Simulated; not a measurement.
# H in 1s1: an all-electron calculation

What are the levels of neutral hydrogen, how large are its shells, and how does its energy divide?

Method: Dirac Kohn-Sham, PBE, spin-unpolarised, spherical densities, point nucleus. Code: a radial shooting solver on a logarithmic mesh, Libxc functionals.

**1. The system**

| Property | Result |
| --- | --- |
| element | hydrogen (Z = 1) |
| charge | 0 |
| electrons | 1 |
| configuration | 1s1 |

The outer shells:

H
```
1s [↑ ]
```

In the logs a row gives level, spin channel, occupation and eigenvalue; Etot, Ekin, Encl (electron-nucleus), Eh (Hartree) and Exc are energies, all in hartree; err is the last residual, it the number of iterations.

**2. The calculation**

The run's settings:

```text
Z 1
configuration 1s1 2s0 2p0
relativity Dirac
functional pbe,pbe
spin unpolarised
j_filling average
nucleus point
c 137.035999084
```

The run is started by

```sh
$ python run_ks.py task.json out
```

This one command runs every case of the session in turn.

Standard output:

```text
1s1/2   1   1.0000          -0.23860181
2s1/2   1   0.0000           0.00030043
2p1/2   1   0.0000           0.00411309
2p3/2   1   0.0000           0.00411310
Etot -0.4589346047855162
Ekin 0.44726609241959503
Encl -0.9446524759212944
Eh 0.28981680866366644
Exc -0.2513650299474832
err 2.2974049227104087e-10
it 13
```

Residual by iteration: 2.8e-01, 1.9e-01, 4.2e-03, 4.4e-03, 7.7e-05, 5.5e-06, 2.4e-06, 5.1e-08, 2.7e-08, 1.4e-08, 6.9e-09, 2.3e-10, 2.3e-10.

**3. Orbitals and density**

Sizes of the orbitals, from the radial functions (bohr):

| level | occupation | energy (eV) | <r> | outermost maximum (interpolated) | 90 % within | nodes |
| --- | --- | --- | --- | --- | --- | --- |
| 1s1/2 | 1 | -6.493 | 1.636 | 1.03 | 2.96 | 0 |

The radial density on a logarithmic grid:

| r (bohr) | 4πr²ρ (e/bohr) |
| --- | --- |
| 0.0545 | 0.009825 |
| 0.0688 | 0.01518 |
| 0.0867 | 0.02327 |
| 0.109 | 0.03534 |
| 0.137 | 0.05229 |
| 0.173 | 0.07731 |
| 0.218 | 0.1121 |
| 0.274 | 0.1588 |
| 0.346 | 0.2183 |
| 0.436 | 0.2891 |
| 0.550 | 0.3653 |
| 0.694 | 0.4358 |
| 0.875 | 0.4841 |
| 1.10 | 0.4927 |
| 1.39 | 0.4504 |
| 1.76 | 0.3611 |
| 2.21 | 0.2468 |
| 2.79 | 0.1393 |
| 3.52 | 0.06228 |
| 4.44 | 0.02081 |
| 5.60 | 0.004786 |

Radial Coulomb (F) and exchange (G) integrals, eV:

| integral | shells | value |
| --- | --- | --- |
| F0 | 1s1/2, 1s1/2 | 15.773 |

X-ray form factor f at sin θ/λ (1/Å): 0.05: 0.94, 0.15: 0.60, 0.25: 0.31, 0.4: 0.12, 0.6: 0.04, 1: 0.01, 1.5: 0.00.

**4. Results**

| quantity | value |
| --- | --- |
| total energy | -0.45893 hartree |
| exchange-correlation share of it | 54.77 % |
| −T/E | 0.9746 |
| highest occupied level | 1s1/2, -6.493 eV |
| most extended occupied level | 1s1/2, <r> = 1.64 bohr |
| radius at density 0.001 e/bohr³ | 2.99 bohr |
| maxima of the radial density | 1 |
| ionisation energy, NIST | 13.598 (theory) eV |

**Reading.** 1 principal shells are occupied and 1 maxima appear in the radial density. The top level binds by 6.493 eV, 48 % of the NIST ionisation energy of 13.598 eV; the potential of a semilocal functional falls off too fast, so its top eigenvalue is too shallow. Spin polarisation and multiplet splitting are left out.

Time and hardware: the run behind this took 0.05 s on one thread (processor not recorded).
